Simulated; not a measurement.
# CuHg7F16: the cost of one run

Program: an electronic-structure code. Level of theory: DFT, PBE, plane-wave PAW, default files, scalar-relativistic. These are calculated values, not measurements.

1 further run of the same task is left out (it didn't finish).

### Step 1. The system as given

The structure is cubic, space group Fm-3m (No. 225). Conventional cell: a = 11.080 Å, b = 11.080 Å, c = 11.080 Å, α = 90.00°, β = 90.00°, γ = 90.00°. Cu (site symmetry m-3m) has 8 F at 2.40 Å as nearest neighbours. Hg (site symmetry mmm) is surrounded by 8 F at 2.40 Å. Hg (site symmetry m-3m) has 8 F at 2.40 Å as nearest neighbours. F (site symmetry 3m) is surrounded by 1 Cu at 2.40 Å and 3 Hg at 2.40 Å. F (site symmetry 3m) has 4 Hg at 2.40 Å as nearest neighbours.

Structure file:

```xyz
24
Lattice="0.0000 5.5400 5.5400 5.5400 0.0000 5.5400 5.5400 5.5400 0.0000" Properties=species:S:1:pos:R:3 pbc="T T T"
Cu    0.0000    0.0000    0.0000
Hg    2.7700    2.7700    0.0000
Hg    2.7700    0.0000    2.7700
Hg    5.5400    2.7700    2.7700
Hg    0.0000    2.7700    2.7700
Hg    2.7700    5.5400    2.7700
Hg    2.7700    2.7700    5.5400
Hg    5.5400    5.5400    5.5400
F     1.3850    1.3850    1.3850
F     4.1550    4.1550    1.3850
F     4.1550    1.3850    4.1550
F     6.9250    4.1550    4.1550
F     1.3850    4.1550    4.1550
F     4.1550    6.9250    4.1550
F     4.1550    4.1550    6.9250
F     6.9250    6.9250    6.9250
F     4.1550    4.1550    4.1550
F     6.9250    6.9250    4.1550
F     6.9250    4.1550    6.9250
F     9.6950    6.9250    6.9250
F     4.1550    6.9250    6.9250
F     6.9250    9.6950    6.9250
F     6.9250    6.9250    9.6950
F     9.6950    9.6950    9.6950
```

Atom 1 of the input is the impurity.

### Step 2. Gradients at the starting positions

File input.yaml:

```yaml
crystal:
  lattice:
    - [0.0, 5.54, 5.54]
    - [5.54, 0.0, 5.54]
    - [5.54, 5.54, 0.0]
  atoms:
    - { symbol: Cu, position: [0.0, 0.0, 0.0], spin: 1.0 }
    - { symbol: Hg, position: [0.0, 0.0, 0.5] }
    - { symbol: Hg, position: [0.0, 0.5, 0.0] }
    - { symbol: Hg, position: [0.0, 0.5, 0.5] }
    - { symbol: Hg, position: [0.5, 0.0, 0.0] }
    - { symbol: Hg, position: [0.5, 0.0, 0.5] }
    - { symbol: Hg, position: [0.5, 0.5, 0.0] }
    - { symbol: Hg, position: [0.5, 0.5, 0.5] }
    - { symbol: F, position: [0.125, 0.125, 0.125] }
    - { symbol: F, position: [0.125, 0.125, 0.625] }
    - { symbol: F, position: [0.125, 0.625, 0.125] }
    - { symbol: F, position: [0.125, 0.625, 0.625] }
    - { symbol: F, position: [0.625, 0.125, 0.125] }
    - { symbol: F, position: [0.625, 0.125, 0.625] }
    - { symbol: F, position: [0.625, 0.625, 0.125] }
    - { symbol: F, position: [0.625, 0.625, 0.625] }
    - { symbol: F, position: [0.375, 0.375, 0.375] }
    - { symbol: F, position: [0.375, 0.375, 0.875] }
    - { symbol: F, position: [0.375, 0.875, 0.375] }
    - { symbol: F, position: [0.375, 0.875, 0.875] }
    - { symbol: F, position: [0.875, 0.375, 0.375] }
    - { symbol: F, position: [0.875, 0.375, 0.875] }
    - { symbol: F, position: [0.875, 0.875, 0.375] }
    - { symbol: F, position: [0.875, 0.875, 0.875] }
magnetization:
  spin_polarized: true
kpoints:
  mp_grid: { grid: [3, 3, 3] }
scf:
  occupations: { method: fermi_dirac, width: 0.01 }
hamiltonian:
  xc: pbe
  pseudopotentials: { kind: paw }
output:
  forces: true
  stress: true
  populations: true
  efg:
    quadrupole_moments_barn: { Cu: -0.22, Hg: 0.387 }
    contact_densities: true
```

Started as:

```console
> dft run input.yaml --threads 1 --pin off --max-ram 3072MiB --backend cpu --events-out ev --progress --plain --runs-dir out
```

Q: Estimate wall time and peak memory on 1 thread of Arm Neoverse V1, shared host.

About 84 s, with a peak of 1 GiB.
